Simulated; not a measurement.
CH7OSbSi, SMILES C[O][SbH][SiH3], vertical energies of changing the electron count

Program: the Python package of the program (0.2.0).

Run as a notebook:

**Cell 1**
```python
from dataclasses import dataclass

import dft as az
from ase import Atoms
```

**Cell 2**
```python
@dataclass(frozen=True)
class Settings:
    basis: str = "def2-SVPD"
    functional: str = "pbe"
    dispersion: str = "d4"
```

**Cell 3**
```python
cfg = Settings()
```

**Cell 4**
```python
def single_point(molecule, charge=0, unpaired=0):
    calc = (
        molecule.calculation()
        .basis(gaussian=cfg.basis)
        .functional(cfg.functional, dispersion=cfg.dispersion)
    )
    if charge:
        calc = calc.charge(charge)
    if unpaired:
        calc = calc.spin("collinear", total=unpaired)
    report = calc.run(threads=1, pin="off").report
    if report["published_state_doubts"]:
        print("  doubts:", report["published_state_doubts"])
    return report["free_energy_ev"]

atoms = Atoms(["C", "O", "Sb", "Si", "H", "H", "H", "H", "H", "H", "H"], positions=[
    (0.7782, 2.0036, -0.5541),
    (0.7965, 0.7091, -0.1569),
    (-1.0562, 0.2175, 0.5867),
    (-0.2913, -2.199, 0.7583),
    (-0.0332, 2.1659, -1.38),
    (0.5025, 2.7263, 0.296),
    (1.7403, 2.3502, -0.9778),
    (-1.6567, -0.0088, -1.0154),
    (0.2924, -2.6037, -0.4472),
    (0.5689, -2.3887, 1.9083),
    (-1.5761, -3.0294, 1.0027),
])
ch7osbsi = az.Crystal.molecule_from_ase(atoms)
```

**Cell 5**
```python
parent = single_point(ch7osbsi, 0, 0)
cation = single_point(ch7osbsi, 1, 1)
print(f"E(N)   = {parent:.5f} eV")
print(f"E(N-1) = {cation:.5f} eV  (1 unpaired)")
print(f"vertical ionisation energy {cation - parent:.3f} eV")
```
Output:
```text
E(N)   = -17600.01994 eV
E(N-1) = -17591.39512 eV  (1 unpaired)
vertical ionisation energy 8.625 eV
```

At this unrelaxed geometry removing an electron costs 8.62 eV.

Notes:
- Total energies depend on the basis set; only differences at equal settings carry meaning.
- The geometry is a force-field or estimated start, not a minimum of this method, and the basis set is short of its limit. All parts are taken at fixed geometry, without zero-point energy. At an unrelaxed start these energies can be a whole eV from those at the minimum, and a small affinity can change sign.
- def2 sets replace the cores of elements past krypton by effective core potentials.
- Hardware and time: 42 s on 1 thread of Arm Neoverse V2, on a shared host, peak memory 0.52 GiB.
